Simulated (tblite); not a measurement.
**GFN2-xTB run of SiBr2 (SMILES Br[Si]Br)**

Aim: the solvation energy at fixed shape (ALPB, cs2) of SiBr2 at GFN2-xTB, from 2 runs. Input form: a Python script.

Program for the calculation: tblite 0.8.0.

8 further runs of the same task are left out: 8 set aside as unsound or not needed.

## (1) The structure to begin with

SiBr2 has 3 atoms, charge 0, and is taken as a singlet. SMILES: `Br[Si]Br`. Geometry: relaxed at GFN2-xTB.

Bond lengths: Si1–Br2 2.259 Å, Si1–Br3 2.260 Å. Angles: Br2–Si1–Br3 100.2°.

## (2) Energy and one-electron properties at GFN2-xTB

Contents of calc.py:

```python
"""GFN2-xTB single point with population analysis"""
import json
import numpy as np
from tblite.interface import Calculator

symbols = ["Si", "Br", "Br"]
numbers = np.array([14, 35, 35])
positions = np.array([  # bohr
    [0.010375, -0.013379, -1.825834],
    [3.270303, -0.035924, 0.929972],
    [-3.280678, 0.049303, 0.895881],
])

calculator = Calculator("GFN2-xTB", numbers, positions, charge=0, uhf=0)
calculator.add("bond-orders")
calculator.add("molecular-multipoles")
wfn = calculator.singlepoint()

thr = 0.2
print(f"total energy: {wfn.get('energy'):.8f} Eh")
eps = np.atleast_2d(wfn.get("orbital-energies")) * 27.211386
occ = np.atleast_2d(wfn.get("orbital-occupations"))
filled = occ.sum(axis=0) if eps.shape[0] == 1 else occ[0]
homo = np.nonzero(filled > 0.5)[0].max()
print(f"HOMO {eps[0, homo]:.4f} eV")
if homo + 1 < eps.shape[1]:
    print(f"LUMO {eps[0, homo + 1]:.4f} eV, gap {eps[0, homo + 1] - eps[0, homo]:.4f} eV")
mu = wfn.get("dipole") * 2.541746
print(f"Dipole moment: {np.linalg.norm(mu):.4f} D, components " + " ".join(f"{c:.4f}" for c in mu))
q = wfn.get("charges")
print("atom     charge    atomic energy/Eh")
for i, (s, e) in enumerate(zip(symbols, wfn.get("energies"))):
    print(f"{s:<2}{i + 1:<3} {q[i]:9.4f} {e:14.6f}")
bo = wfn.get("bond-orders")
bo = bo[..., 0] if bo.ndim == 3 else bo
print("Wiberg-Mayer bond orders above {}:".format(thr))
for i in range(len(symbols)):
    for k in range(i):
        if bo[i, k] > thr:
            print(f"  {symbols[k]}{k + 1}-{symbols[i]}{i + 1}  {bo[i, k]:.3f}")
print("traceless quadrupole (xx xy yy xz yz zz, e bohr^2):", np.round(wfn.get("quadrupole"), 4))
out = {k: np.asarray(wfn.get(k)).tolist() for k in ("energy", "gradient", "charges", "dipole", "orbital-energies", "orbital-occupations", "bond-orders", "energies", "quadrupole")}
out.update(symbols=symbols, positions=(positions * 0.529177210903).tolist())
json.dump(out, open("results.json", "w"))
```

On the command line:

```bash
python calc.py
```

The log of the run:

```text
------------------------------------------------------------
  cycle        total energy    energy error   density error
------------------------------------------------------------
      1     -9.669044962621  -9.6798954E+00   4.1927475E-01
      2     -9.867075140709  -1.9803018E-01   4.5093225E-01
      3     -9.938986579746  -7.1911439E-02   2.7130664E-01
      4     -9.306435785667   6.3255079E-01   4.7993598E-01
      5     -9.939731976213  -6.3329619E-01   9.0875616E-02
      6     -9.939087380329   6.4459588E-04   3.2491967E-02
      7     -9.941617492252  -2.5301119E-03   2.5868832E-02
      8     -9.940673622016   9.4387024E-04   1.9090587E-02
      9     -9.941594446267  -9.2082425E-04   5.5267296E-03
     10     -9.941605716840  -1.1270572E-05   3.8345890E-03
     11     -9.941643396289  -3.7679450E-05   1.5364955E-03
     12     -9.941649092153  -5.6958639E-06   4.6086731E-04
     13     -9.941649446007  -3.5385386E-07   3.1226534E-04
     14     -9.941649440203   5.8036527E-09   1.0810115E-04
     15     -9.941649451142  -1.0938773E-08   7.2283387E-05
     16     -9.941649463199  -1.2056777E-08   6.6611624E-06
------------------------------------------------------------

 total:                                   0.003 sec
total energy: -9.94164946 Eh
HOMO -10.7977 eV
LUMO -8.3422 eV, gap 2.4556 eV
Dipole moment: 3.5143 D, components 0.0214 -0.0258 -3.5142
atom     charge    atomic energy/Eh
Si1      0.4883      -1.548040
Br2     -0.2437      -4.196630
Br3     -0.2445      -4.196980
Wiberg-Mayer bond orders above 0.2:
  Si1-Br2  1.306
  Si1-Br3  1.304
traceless quadrupole (xx xy yy xz yz zz, e bohr^2): [-10.3991   0.4597   7.9668  -0.1608  -0.0493   2.4323]
```

It took 0.18 s on 1 thread of Intel Xeon Platinum 8559C (Emerald Rapids), shared host.

Atomic charges (e):

```
atom  Mulliken
 Si1    +0.488
 Br2    -0.244
 Br3    -0.245
```

## (3) The charge distribution at GFN2-xTB (ALPB cs2)

Contents of calc.py:

```python
# GFN2-xTB single point with population analysis
import json
import numpy as np
from tblite.interface import Calculator

symbols = ["Si", "Br", "Br"]
numbers = np.array([14, 35, 35])
positions = np.array([
    [0.005490, -0.007080, -0.966190],
    [1.730570, -0.019010, 0.492120],
    [-1.736060, 0.026090, 0.474080],
]) / 0.52917721

calculator = Calculator("GFN2-xTB", numbers, positions, charge=0, uhf=0)
calculator.set("verbosity", 0)
calculator.add("alpb-solvation", "cs2")
calculator.add("bond-orders")
calculator.add("molecular-multipoles")
sp = calculator.singlepoint()

thr = 0.3
print(f"Energy: {sp.get('energy') * 27.211386:.8f} eV")
eps = np.atleast_2d(sp.get("orbital-energies")) * 27.211386
occ = np.atleast_2d(sp.get("orbital-occupations"))
filled = occ.sum(axis=0) if eps.shape[0] == 1 else occ[0]
homo = np.nonzero(filled > 0.5)[0].max()
print("  MO   occupation   energy/eV")
for i in range(max(0, homo - 4), min(eps.shape[1], homo + 5)):
    print(f"{i + 1:4d} {filled[i]:10.4f} {eps[0, i]:12.4f}")
mu = sp.get("dipole") * 2.541746
print(f"dipole: {np.linalg.norm(mu):.4f} D, components " + " ".join(f"{c:.4f}" for c in mu))
q = sp.get("charges")
print("atom     charge    atomic energy/Eh")
for i, (s, e) in enumerate(zip(symbols, sp.get("energies"))):
    print(f"{s:<2}{i + 1:<3} {q[i]:9.4f} {e:14.6f}")
bo = sp.get("bond-orders")
bo = bo[..., 0] if bo.ndim == 3 else bo
print("Wiberg-Mayer bond orders above {}:".format(thr))
for i in range(len(symbols)):
    for k in range(i):
        if bo[i, k] > thr:
            print(f"  {symbols[k]}{k + 1}-{symbols[i]}{i + 1}  {bo[i, k]:.3f}")
print("traceless quadrupole (xx xy yy xz yz zz, e bohr^2):", np.round(sp.get("quadrupole"), 4))
out = {k: np.asarray(sp.get(k)).tolist() for k in ("energy", "gradient", "charges", "dipole", "orbital-energies", "orbital-occupations", "bond-orders", "energies", "quadrupole")}
out.update(symbols=symbols, positions=(positions * 0.529177210903).tolist())
json.dump(out, open("results.json", "w"))
```

On the command line:

```bash
python calc.py
```

The log of the run:

```text
Energy: -270.73826839 eV
  MO   occupation   energy/eV
   5     2.0000     -12.1219
   6     2.0000     -11.9574
   7     2.0000     -11.6883
   8     2.0000     -11.5240
   9     2.0000     -10.8020
  10     0.0000      -8.3197
  11     0.0000      -6.4410
  12     0.0000      -5.6924
  13     0.0000      -2.4297
dipole: 3.6245 D, components 0.0222 -0.0266 -3.6244
atom     charge    atomic energy/Eh
Si1      0.5272      -1.530892
Br2     -0.2631      -4.209044
Br3     -0.2641      -4.209511
Wiberg-Mayer bond orders above 0.3:
  Si1-Br2  1.284
  Si1-Br3  1.282
traceless quadrupole (xx xy yy xz yz zz, e bohr^2): [-10.6013   0.4669   7.9824  -0.1659  -0.0475   2.6189]
```

It took 0.12 s on 1 thread of Intel Xeon Platinum 8559C (Emerald Rapids), shared host.

Atomic charges (e):

```
atom  Mulliken
 Si1    +0.527
 Br2    -0.263
 Br3    -0.264
```

## (4) Outcome

At GFN2-xTB:

| quantity | value |
| --- | --- |
| gas phase: total energy | -9.94165 Eh |
| gas phase: dipole moment | 3.51 D |
| gas phase: HOMO energy | -10.80 eV |
| gas phase: LUMO energy | -8.34 eV |
| gas phase: HOMO–LUMO gap | 2.46 eV |
| gas phase: largest force on an atom | 0.015 eV/Å |
| ALPB, cs2: total energy | -9.94945 Eh |
| ALPB, cs2: dipole moment | 3.62 D |
| ALPB, cs2: HOMO energy | -10.80 eV |
| ALPB, cs2: LUMO energy | -8.32 eV |
| ALPB, cs2: HOMO–LUMO gap | 2.48 eV |
| ALPB, cs2: largest force on an atom | 0.190 eV/Å |
| energy change from gas to solvent at fixed shape | -0.212 eV |

**Reading.** The solvent model (ALPB, cs2) lowers the energy by 0.21 eV (−4.9 kcal/mol) at the same shape. Mulliken charges (ALPB, cs2) run from -0.26 on Br3 to +0.53 on Si1.
